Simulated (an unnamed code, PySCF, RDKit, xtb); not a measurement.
# Which structure has the formula C3H9ISn?

Given the formula C3H9ISn and nothing else, which arrangement of the atoms is the most stable in the gas at 1000 K, and what are its properties?

Plan: many cheap relaxations first (GFN2-xTB), then density-functional screening, relaxation at PBE0-D3(BJ)/def2-SVP, vibrations and a final energy. The numbers are computed, not measured.

6 further runs of the same task are left out: 1 that didn't finish, 5 set aside as unsound or not needed.

**1. Possible bonding patterns**

A program enumerates the bonding patterns with one Lewis structure each (two rings at most, one unusual centre or charged pair), with their diastereomers. O–O, O–halogen and N–halogen bonds and N–N–N chains are not drawn. That gives 13 candidates.

```csv
label,SMILES,spin
c029,[CH3][SnH2][CH2]CI,singlet
c149,C[CH](C)[SnH2][I],singlet
c154,CC[C@H]([SnH3])I,singlet
c209,C[C@H](I)[CH2][SnH3],singlet
c282,CC[CH2][SnH2][I],singlet
c461,[CH3][SnH]([CH3])[CH2]I,singlet
c511,C[CH2][Sn@H]([CH3])[I],singlet
c531,C[C@H]([SnH3])CI,singlet
c552,[SnH3][CH2]CCI,singlet
c553,[CH3][Sn]([CH3])([CH3])[I],singlet
c614,C[CH2][SnH2][CH2]I,singlet
c864,C[C](C)([SnH3])I,singlet
c950,[CH3][SnH2][C@H](C)I,singlet
```

Candidates are built by distance geometry, with a force field where one applies, in up to four conformers (letters a to d). 4 starts with atoms placed at random are added, to find patterns that the rules miss.

**2. First filter: tight binding**

All 36 starts are relaxed the same way. One of them, c461a (enumerated, embedded by distance geometry and UFF), in full:

start.xyz reads:

```xyz
14
c461a
C     -2.401723    -1.954077     1.562565
C     -0.503883    -1.834946    -1.362857
C     -1.686313     1.148340     0.131928
I     -3.413909     1.032769    -1.016105
Sn    -0.895096    -0.820733     0.516177
H     -2.000506    -2.970251     1.765345
H     -2.617761    -1.469696     2.543166
H     -3.342662    -2.033637     0.945588
H      0.534416    -0.734105     1.439910
H      0.237107    -1.226573    -1.897781
H     -0.094794    -2.836512    -1.182989
H     -1.458840    -1.877514    -1.938254
H     -1.890409     1.643512     1.123492
H     -0.952664     1.734196    -0.401018
```

The run is started by

```bash
xtb start.xyz --gfn 2 --opt
```

Output (excerpt; [...] marks lines left out):

```text
* xtb version 6.7.1
[...]
          :  # basis functions                  41          :
[...]
          :  # electrons                        32          :
[...]
          :  Hamiltonian                  GFN2-xTB          :
[...]
          :  net charge                          0          :
          :  unpaired electrons                  0          :
[...]
   *** convergence criteria satisfied after 16 iterations ***
[...]
   *** GEOMETRY OPTIMIZATION CONVERGED AFTER 11 ITERATIONS ***
[...]
   *** convergence criteria satisfied after 3 iterations ***
[...]
         ::                     SUMMARY                     ::
         :::::::::::::::::::::::::::::::::::::::::::::::::::::
         :: total energy             -16.860668673577 Eh    ::
         :: gradient norm              0.000407960643 Eh/a0 ::
         :: HOMO-LUMO gap              4.194697647545 eV    ::
         ::.................................................::
         :: SCC energy               -17.022534388499 Eh    ::
         :: -> isotropic ES            0.009789581002 Eh    ::
         :: -> anisotropic ES          0.001410793538 Eh    ::
         :: -> anisotropic XC          0.007159301661 Eh    ::
         :: -> dispersion             -0.009924698184 Eh    ::
         :: repulsion energy           0.161865714922 Eh    ::
         :: add. restraining           0.000000000000 Eh    ::
         :: total charge              -0.000000000000 e     ::
         :::::::::::::::::::::::::::::::::::::::::::::::::::::
[...]
        16        2.0000           -0.3900590             -10.6140 (HOMO)
        17                         -0.2359067              -6.4193 (LUMO)
[...]
          | TOTAL ENERGY              -16.860668673577 Eh   |
          | GRADIENT NORM               0.000407960643 Eh/α |
          | HOMO-LUMO GAP               4.194697647545 eV   |
           -------------------------------------------------
[...]
```

**3. Distinct minima at GFN2-xTB**

36 of the 36 relaxations converged. 36 distinct structures remain, the lowest 22 here:

```csv
label,start,SMILES after,spin,energy (kcal/mol)
c149a,drawn,C[CH](C)[SnH2][I],singlet,0.0
c149b,drawn,C[CH](C)[SnH2][I],singlet,0.4
c282b,drawn,CC[CH2][SnH2][I],singlet,0.8
c282d,drawn,CC[CH2][SnH2][I],singlet,1.0
c282c,drawn,CC[CH2][SnH2][I],singlet,1.2
c282a,drawn,CC[CH2][SnH2][I],singlet,1.3
c511a,drawn,C[CH2][Sn@H]([CH3])[I],singlet,9.2
c511b,drawn,C[CH2][Sn@H]([CH3])[I],singlet,9.4
c109,random,[CH3][CH2][CH2][SnH][IH] ‡,singlet,11.6
c553a,drawn,[CH3][Sn]([CH3])([CH3])[I],singlet,16.6
c209b,drawn,C[C@H](I)[CH2][SnH3],singlet,39.4
c209c,drawn,C[C@H](I)[CH2][SnH3],singlet,40.0
c531b,drawn,C[C@H]([SnH3])CI,singlet,40.5
c209a,drawn,C[C@H](I)[CH2][SnH3],singlet,40.8
c552c,drawn,[SnH3][CH2]CCI,singlet,41.1
c864a,drawn,C[C](C)([SnH3])I,singlet,41.1
c154c,drawn,CC[C@H]([SnH3])I,singlet,42.0
c552b,drawn,[SnH3][CH2]CCI,singlet,42.0
c154a,drawn,CC[C@H]([SnH3])I,singlet,42.1
c531a,drawn,C[C@H]([SnH3])CI,singlet,42.2
c154b,drawn,CC[C@H]([SnH3])I,singlet,42.3
c552a,drawn,[SnH3][CH2]CCI,singlet,43.5
```

‡ marks the bonded skeleton alone, with all bonds drawn single: no Lewis structure was assigned that passes a check against the bond lengths.

**4. Screening with a density functional**

A choice of the minima (the low ones first, few conformers of a pattern, up to a cap) and the lowest that fell apart get a single point at r2SCAN-D4/def2-SVP on the tight-binding geometry, and one at HF/STO-3G for comparison. The lowest singlets are also tried as triplets at the same geometry (label ending in t). Within 25 kcal/mol but not screened, among others: c282c, c282a. The first, c149a:

input.yaml reads:

```yaml
crystal:
  periodic: [false, false, false]
  atoms:
    - {symbol: C, position_ang: [-1.881587, -1.965151, 1.244210]}
    - {symbol: C, position_ang: [-0.962827, -0.984648, 0.555259]}
    - {symbol: C, position_ang: [-0.308413, -1.565266, -0.675443]}
    - {symbol: I, position_ang: [-4.025916, 0.118881, -1.723478]}
    - {symbol: Sn, position_ang: [-2.114063, 0.842711, -0.006326]}
    - {symbol: H, position_ang: [-2.658251, -2.318666, 0.567477]}
    - {symbol: H, position_ang: [-1.307836, -2.830357, 1.575349]}
    - {symbol: H, position_ang: [-2.355693, -1.522690, 2.119475]}
    - {symbol: H, position_ang: [-0.202566, -0.631129, 1.251992]}
    - {symbol: H, position_ang: [0.301801, -2.422797, -0.392777]}
    - {symbol: H, position_ang: [0.339826, -0.839077, -1.164244]}
    - {symbol: H, position_ang: [-1.053050, -1.907496, -1.392742]}
    - {symbol: H, position_ang: [-1.246338, 2.072331, -0.836254]}
    - {symbol: H, position_ang: [-2.963848, 1.633210, 1.261328]}
basis:
  gaussian:
    orbitals: def2-SVP
scf:
  lower_state_search: off
hamiltonian:
  xc: r2scan
  dispersion: d4
```

The run is started by

```bash
dft run input.yaml --threads 2 --pin off --max-ram 4350MiB --events-out events.jsonl --progress --plain --runs-dir runs
```

Output (excerpt; [...] marks lines left out):

```text
Warning: RAYON_NUM_THREADS=2 ignored (pool sized by the plan → 2); use --threads N
Functional definition: r2SCAN
  name "r2SCAN"
[...]
1603 factors; their error is unknown
[...]
mean field -17191.78445401 eV, -631.7864256749 hartree, gradient 9.1e-6 eV, S^2 0.000000; 0 other end points of the search recorded, 0 dependent functions left out
reference -17191.78446642 eV, -631.7864261309 hartree; 37, 37 occupied and 102, 102 virtual orbitals, 1603 factors
Total energy: -17191.87688116 eV, -631.7898223101 hartree
Checks for a lower state left out: stability, starts, cluster_reference, orbital_swaps, neighbouring_geometries, increment
```

It took 4.2 s on 2 threads of Arm Neoverse V1, shared host.

Relative energies in kcal/mol, each column from its lowest structure that stays in one piece:

```csv
label,SMILES,spin,GFN2-xTB,HF/STO-3G,r2SCAN-D4/def2-SVP
c553a,[CH3][Sn]([CH3])([CH3])[I],singlet,16.6,0.0,0.0
c511a,C[CH2][Sn@H]([CH3])[I],singlet,9.2,12.3,7.2
c511b,C[CH2][Sn@H]([CH3])[I],singlet,9.4,11.9,7.6
c282b,CC[CH2][SnH2][I],singlet,0.8,19.9,11.8
c282d,CC[CH2][SnH2][I],singlet,1.0,19.7,12.4
c149a,C[CH](C)[SnH2][I],singlet,0.0,24.4,12.5
c149b,C[CH](C)[SnH2][I],singlet,0.4,23.7,12.8
c109,[CH3][CH2][CH2][SnH][IH] ‡,singlet,11.6,122.0,54.0
c932,[CH3][CH][CH][I][SnH2].[H][H] ‡,singlet,44.2,191.4,94.3
c553at,[CH3][Sn]([CH3])([CH3])[I],triplet,–,–,115.2
c511at,C[CH2][Sn@H]([CH3])[I],triplet,–,–,118.2
```

‡ marks the bonded skeleton alone, with all bonds drawn single: no Lewis structure was assigned that passes a check against the bond lengths.

Measured from c553a, GFN2-xTB misplaces c109 by 59 kcal/mol against r2SCAN-D4/def2-SVP, so minima dropped on its energies alone could hide the lowest isomer.

**5. Third filter: density-functional geometries**

6 candidates are relaxed at PBE0-D3(BJ)/def2-SVP (chosen among the lowest in one piece). The first, c553a:

input.yaml reads:

```yaml
crystal:
  periodic: [false, false, false]
  atoms:
    - {symbol: C, position_ang: [-2.829640, -2.130772, 1.212061]}
    - {symbol: C, position_ang: [0.624568, -1.058897, 0.534252]}
    - {symbol: C, position_ang: [-2.199712, 0.923148, -0.743972]}
    - {symbol: I, position_ang: [-1.460845, -2.516988, -2.414905]}
    - {symbol: Sn, position_ang: [-1.467754, -1.063574, -0.146106]}
    - {symbol: H, position_ang: [-2.458535, -3.133696, 1.390745]}
    - {symbol: H, position_ang: [-3.817186, -2.194036, 0.769296]}
    - {symbol: H, position_ang: [-2.895807, -1.602626, 2.155409]}
    - {symbol: H, position_ang: [1.257625, -0.614337, -0.225377]}
    - {symbol: H, position_ang: [0.954963, -2.075059, 0.717537]}
    - {symbol: H, position_ang: [0.712840, -0.486555, 1.450015]}
    - {symbol: H, position_ang: [-1.531718, 1.355043, -1.480773]}
    - {symbol: H, position_ang: [-3.190594, 0.835729, -1.175268]}
    - {symbol: H, position_ang: [-2.244403, 1.574459, 0.120624]}
basis:
  gaussian: {orbitals: def2-SVP}
hamiltonian: {xc: {name: PBE0}, dispersion: d3bj}
scf: {lower_state_search: off}
relax: {f_tol: 0.003}
```

The run is started by

```bash
dft run input.yaml --threads 2 --pin off --max-ram 4350MiB --events-out events.jsonl --progress --plain --runs-dir runs
```

Output (excerpt; [...] marks lines left out):

```text
Warning: RAYON_NUM_THREADS=2 ignored (pool sized by the plan → 2); use --threads N
[...]
Functional definition: PBE0
  name "PBE0"
[...]
1729 factors; integrals over basis functions are off by at most 3.2e-4 eV
[...]
mean field -17185.64770532 eV, -631.5609043200 hartree, gradient 5.0e-6 eV, S^2 0.000000; 0 other end points of the search recorded, 0 dependent functions left out
[...]
Atom 10 at     0.643191    -0.467188     1.461107 Å, force    -0.000205    -0.000231    -0.000356 eV/Å
Atom 11 at    -1.507945     1.315171    -1.464011 Å, force     0.000074     0.000310    -0.000016 eV/Å
Atom 12 at    -3.188013     0.791872    -1.141481 Å, force    -0.000303     0.000153     0.000260 eV/Å
Atom 13 at    -2.214068     1.531032     0.169593 Å, force     0.000148    -0.000373    -0.000305 eV/Å
Dipole moment:    -0.002141     0.384216     0.599095 e Å
Checks for a lower state left out: stability, starts, cluster_reference, orbital_swaps, neighbouring_geometries, increment
```

Run time: 41 s. Hardware: 2 threads of Arm Neoverse V1, shared host.

Energy change by step (eV): 0.0000, -0.0665, -0.0911, -0.1001, -0.1004, -0.1005, -0.1005.

After the run. Bond lengths: C1–Sn5 2.146 Å, C2–Sn5 2.146 Å, C3–Sn5 2.146 Å, I4–Sn5 2.725 Å, C1–H6 1.099 Å, C1–H7 1.099 Å, C1–H8 1.100 Å, C2–H9 1.099 Å, C2–H10 1.099 Å, C2–H11 1.100 Å, C3–H12 1.099 Å, C3–H13 1.099 Å, C3–H14 1.100 Å. Some angles: C1–Sn5–C2 112.9°, C1–Sn5–C3 112.9°, C1–Sn5–I4 105.8°, C2–Sn5–C3 112.9°, C2–Sn5–I4 105.8°, C3–Sn5–I4 105.8°, Sn5–C1–H6 109.7°, Sn5–C1–H7 109.7°, Sn5–C1–H8 110.0°, Sn5–C2–H9 109.7°.

**6. After refinement**

```csv
label,spin,r2SCAN-D4/def2-SVP (kcal/mol),"PBE0-D3(BJ)/def2-SVP, relaxed (kcal/mol)",time
c553a,singlet,0.0,0.0,41 s
c511a,singlet,7.2,6.8,76 s
c511b,singlet,7.6,7.4,72 s
c282b,singlet,11.8,11.2,83 s
c149a,singlet,12.5,11.9,43 s
c282d,singlet,12.4,12.1,83 s
```

c553a: Bond lengths: C1–Sn5 2.146 Å, C2–Sn5 2.146 Å, C3–Sn5 2.146 Å, I4–Sn5 2.725 Å, C1–H6 1.099 Å, C1–H7 1.099 Å, C1–H8 1.100 Å, C2–H9 1.099 Å, C2–H10 1.099 Å, C2–H11 1.100 Å, C3–H12 1.099 Å, C3–H13 1.099 Å, C3–H14 1.100 Å. Some angles: C1–Sn5–C2 112.9°, C1–Sn5–C3 112.9°, C1–Sn5–I4 105.8°, C2–Sn5–C3 112.9°, C2–Sn5–I4 105.8°, C3–Sn5–I4 105.8°, Sn5–C1–H6 109.7°, Sn5–C1–H7 109.7°, Sn5–C1–H8 110.0°, Sn5–C2–H9 109.7°.

c511a: Bond lengths: C1–C2 1.521 Å, C2–Sn5 2.158 Å, C3–Sn5 2.146 Å, I4–Sn5 2.720 Å, C1–H6 1.101 Å, C1–H7 1.102 Å, C1–H8 1.102 Å, C2–H9 1.101 Å, C2–H10 1.103 Å, Sn5–H11 1.717 Å, C3–H12 1.099 Å, C3–H13 1.098 Å, C3–H14 1.100 Å. Some angles: C1–C2–Sn5 113.1°, C2–Sn5–C3 113.1°, C2–Sn5–I4 105.3°, C3–Sn5–I4 105.7°, C1–C2–H9 111.5°, C1–C2–H10 111.7°, Sn5–C2–H9 106.6°, Sn5–C2–H10 106.6°, C2–C1–H6 111.5°, C2–C1–H7 111.3°.

c511b: Bond lengths: C1–C2 1.523 Å, C2–Sn5 2.158 Å, C3–Sn5 2.146 Å, I4–Sn5 2.717 Å, C1–H6 1.103 Å, C1–H7 1.102 Å, C1–H8 1.102 Å, C2–H9 1.101 Å, C2–H10 1.101 Å, Sn5–H11 1.719 Å, C3–H12 1.100 Å, C3–H13 1.098 Å, C3–H14 1.099 Å. Some angles: C1–C2–Sn5 113.1°, C2–Sn5–C3 113.0°, C2–Sn5–I4 106.5°, C3–Sn5–I4 106.5°, C1–C2–H9 111.7°, C1–C2–H10 111.7°, Sn5–C2–H9 106.4°, Sn5–C2–H10 106.8°, C2–C1–H6 111.3°, C2–C1–H7 112.1°.

c282b: Bond lengths: C1–C2 1.520 Å, C2–C3 1.523 Å, C3–Sn5 2.162 Å, I4–Sn5 2.713 Å, C1–H6 1.100 Å, C1–H7 1.103 Å, C1–H8 1.102 Å, C2–H9 1.103 Å, C2–H10 1.105 Å, C3–H11 1.104 Å, C3–H12 1.101 Å, Sn5–H13 1.714 Å, Sn5–H14 1.714 Å. Some angles: C1–C2–C3 114.1°, C2–C3–Sn5 114.8°, C3–Sn5–I4 106.3°, C1–C2–H9 109.4°, C1–C2–H10 109.4°, C3–C2–H9 109.4°, C3–C2–H10 108.4°, C2–C1–H6 111.3°, C2–C1–H7 111.5°, C2–C1–H8 111.5°.

**7. Vibrations and thermal terms**

The lowest few in one piece go on as finalists (c282b, c149a, c282d drop out). Harmonic vibrations at PBE0-D3(BJ)/def2-SVP test each finalist and give the zero-point energy and the thermal terms. The first, c553a:

input.yaml reads:

```yaml
crystal:
  periodic: [false, false, false]
  atoms:
    - {symbol: C, position_ang: [-2.791803, -2.091948, 1.187490]}
    - {symbol: C, position_ang: [0.566798, -1.049211, 0.530638]}
    - {symbol: C, position_ang: [-2.179678, 0.876181, -0.713781]}
    - {symbol: I, position_ang: [-1.458377, -2.540915, -2.450048]}
    - {symbol: Sn, position_ang: [-1.466511, -1.070109, -0.156596]}
    - {symbol: H, position_ang: [-2.421176, -3.109981, 1.369223]}
    - {symbol: H, position_ang: [-3.795272, -2.149901, 0.744243]}
    - {symbol: H, position_ang: [-2.848402, -1.550581, 2.143566]}
    - {symbol: H, position_ang: [1.210880, -0.594880, -0.234556]}
    - {symbol: H, position_ang: [0.904177, -2.077703, 0.718152]}
    - {symbol: H, position_ang: [0.643191, -0.467188, 1.461107]}
    - {symbol: H, position_ang: [-1.507945, 1.315171, -1.464011]}
    - {symbol: H, position_ang: [-3.188013, 0.791872, -1.141481]}
    - {symbol: H, position_ang: [-2.214068, 1.531032, 0.169593]}
basis:
  gaussian:
    orbitals: def2-SVP
hamiltonian:
  xc: {name: PBE0}
  dispersion: d3bj
scf:
  lower_state_search: "off"
phonons: {}
```

The run is started by

```bash
dft run input.yaml --threads 2 --pin off --max-ram 4350MiB --events-out events.jsonl --progress --plain --runs-dir runs
```

Output (excerpt; [...] marks lines left out):

```text
Warning: RAYON_NUM_THREADS=2 ignored (pool sized by the plan → 2); use --threads N
Functional definition: PBE0
  name "PBE0"
[...]
1729 factors; integrals over basis functions are off by at most 3.7e-4 eV
[...]
mean field -17185.74404975 eV, -631.5644449126 hartree, gradient 2.5e-6 eV, S^2 0.000000; 0 other end points of the search recorded, 0 dependent functions left out
[...]
Atom 13 at    -2.214068     1.531032     0.169593 Å, force     0.000146    -0.000373    -0.000306 eV/Å
Dipole moment:    -0.002141     0.384216     0.599095 e Å
Vibrations: 83.22 84.06 84.54 101.82 101.83 129.53 131.98 132.00 197.41 509.80 539.87 539.92 686.10 718.53 718.56 788.90 794.40 794.43 1208.04 1208.05 1217.57 1419.60 1425.80 1425.83 1429.28 1429.30 1438.25 3071.20 3071.20 3071.80 3187.04 3187.05 3187.50 3199.54 3199.75 3199.76 cm⁻¹, [...]
Checks for a lower state left out: stability, starts, cluster_reference, orbital_swaps, neighbouring_geometries, increment
```

It took 6.7 min on 2 threads of Arm Neoverse V1, shared host.

**8. Zero-point energy and free-energy terms**

At 1000 K and 1 atm, ideal gas, rigid rotor and harmonic oscillator:

```csv
label,SMILES,spin,point group,lowest mode (cm⁻¹),zero-point (kcal/mol),G − E (kcal/mol)
c553a,[CH3][Sn]([CH3])([CH3])[I],singlet,C3v,83,68.2,-50.0
c511a,C[CH2][Sn@H]([CH3])[I],singlet,C1,43,68.2,-49.5
c511b,C[CH2][Sn@H]([CH3])[I],singlet,C1,33,68.1,-50.7
```

Chiral structures get −RT ln 2 for their mirror image.

**9. Last filter: a higher level**

Single points at CCSD(T)/def2-SVP + MP2/def2-TZVPP - MP2/def2-SVP on the refined geometries decide the order.

c553a, CCSD(T)/def2-SVP:

input.yaml reads:

```yaml
crystal:
  periodic: [false, false, false]
  atoms:
    - symbol: C
      position_ang: [-2.791803, -2.091948, 1.187490]
    - symbol: C
      position_ang: [0.566798, -1.049211, 0.530638]
    - symbol: C
      position_ang: [-2.179678, 0.876181, -0.713781]
    - symbol: I
      position_ang: [-1.458377, -2.540915, -2.450048]
    - symbol: Sn
      position_ang: [-1.466511, -1.070109, -0.156596]
    - symbol: H
      position_ang: [-2.421176, -3.109981, 1.369223]
    - symbol: H
      position_ang: [-3.795272, -2.149901, 0.744243]
    - symbol: H
      position_ang: [-2.848402, -1.550581, 2.143566]
    - symbol: H
      position_ang: [1.210880, -0.594880, -0.234556]
    - symbol: H
      position_ang: [0.904177, -2.077703, 0.718152]
    - symbol: H
      position_ang: [0.643191, -0.467188, 1.461107]
    - symbol: H
      position_ang: [-1.507945, 1.315171, -1.464011]
    - symbol: H
      position_ang: [-3.188013, 0.791872, -1.141481]
    - symbol: H
      position_ang: [-2.214068, 1.531032, 0.169593]
basis:
  gaussian: {orbitals: def2-SVP}
correlation: {method: ccsd_t, frozen_orbitals: {H: 0, C: 1, Sn: 4, I: 4}}
```

The run is started by

```bash
dft run input.yaml --threads 2 --pin off --max-ram 4350MiB --events-out events.jsonl --progress --plain --runs-dir runs
```

Output (excerpt; [...] marks lines left out):

```text
Warning: RAYON_NUM_THREADS=2 ignored (pool sized by the plan → 2); use --threads N
Functional definition: HF
  name "HF"
[...]
1588 factors; integrals over basis functions are off by at most 1.2e-3 eV
[...]
mean field -17110.70806145 eV, -628.8069232039 hartree, gradient 1.5e-6 eV, S^2 0.000000; 0 other end points of the search recorded, 0 dependent functions left out
11 core orbitals not correlated: weight in the atoms' cores, before any rotation towards them, 1.000 or more for the frozen orbitals, at most 0.000 for the correlated occupied ones
reference -17110.70806145 eV, -628.8069232039 hartree; 26, 26 occupied and 102, 102 virtual orbitals, 1588 factors
second order -18.28900809 eV of doubles, -0.00000000 eV of singles
cycle   1  -19.40986342 eV  change    -1.1e0 eV  update   9.2e-2
[...]
cycle   7  -19.98179774 eV  change   -2.1e-5 eV  update   5.5e-5
perturbative correction -0.57834266 eV, -0.0212537009 hartree
Total energy: -17131.26820185 eV, -629.5624944275 hartree
```

Run time: 74 s. Hardware: 2 threads of Arm Neoverse V1, shared host; peak memory 1.3 GiB.

**10. c553a at MP2/def2-TZVPP**

input.yaml reads:

```yaml
crystal:
  periodic: [false, false, false]
  atoms:
    - {symbol: C, position_ang: [-2.791803, -2.091948, 1.187490]}
    - {symbol: C, position_ang: [0.566798, -1.049211, 0.530638]}
    - {symbol: C, position_ang: [-2.179678, 0.876181, -0.713781]}
    - {symbol: I, position_ang: [-1.458377, -2.540915, -2.450048]}
    - {symbol: Sn, position_ang: [-1.466511, -1.070109, -0.156596]}
    - {symbol: H, position_ang: [-2.421176, -3.109981, 1.369223]}
    - {symbol: H, position_ang: [-3.795272, -2.149901, 0.744243]}
    - {symbol: H, position_ang: [-2.848402, -1.550581, 2.143566]}
    - {symbol: H, position_ang: [1.210880, -0.594880, -0.234556]}
    - {symbol: H, position_ang: [0.904177, -2.077703, 0.718152]}
    - {symbol: H, position_ang: [0.643191, -0.467188, 1.461107]}
    - {symbol: H, position_ang: [-1.507945, 1.315171, -1.464011]}
    - {symbol: H, position_ang: [-3.188013, 0.791872, -1.141481]}
    - {symbol: H, position_ang: [-2.214068, 1.531032, 0.169593]}
basis:
  gaussian:
    orbitals: def2-TZVPP
total_charge: 0
magnetization:
  spin_polarized: false
correlation:
  method: mp2
  frozen_orbitals: {H: 0, C: 1, Sn: 4, I: 4}
```

The run is started by

```bash
dft run input.yaml --threads 2 --pin off --max-ram 4350MiB --events-out events.jsonl --progress --plain --runs-dir runs
```

Output (excerpt; [...] marks lines left out):

```text
Warning: RAYON_NUM_THREADS=2 ignored (pool sized by the plan → 2); use --threads N
Functional definition: HF
  name "HF"
[...]
2189 factors; integrals over basis functions are off by at most 1.1e-3 eV
[...]
mean field -17114.89666968 eV, -628.9608517169 hartree, gradient 2.3e-6 eV, S^2 0.000000; 0 other end points of the search recorded, 0 dependent functions left out
11 core orbitals not correlated: weight in the atoms' cores, before any rotation towards them, 1.000 or more for the frozen orbitals, at most 0.000 for the correlated occupied ones
reference -17114.89666968 eV, -628.9608517169 hartree; 26, 26 occupied and 282, 282 virtual orbitals, 2189 factors
second order -37.24204592 eV of doubles, -0.00000000 eV of singles
Total energy: -17152.13871560 eV, -630.3294716611 hartree
```

Wall time 19 s (2 threads of Arm Neoverse V1, shared host); peak memory 1.1 GiB.

(Continued in part 2 of 2.)
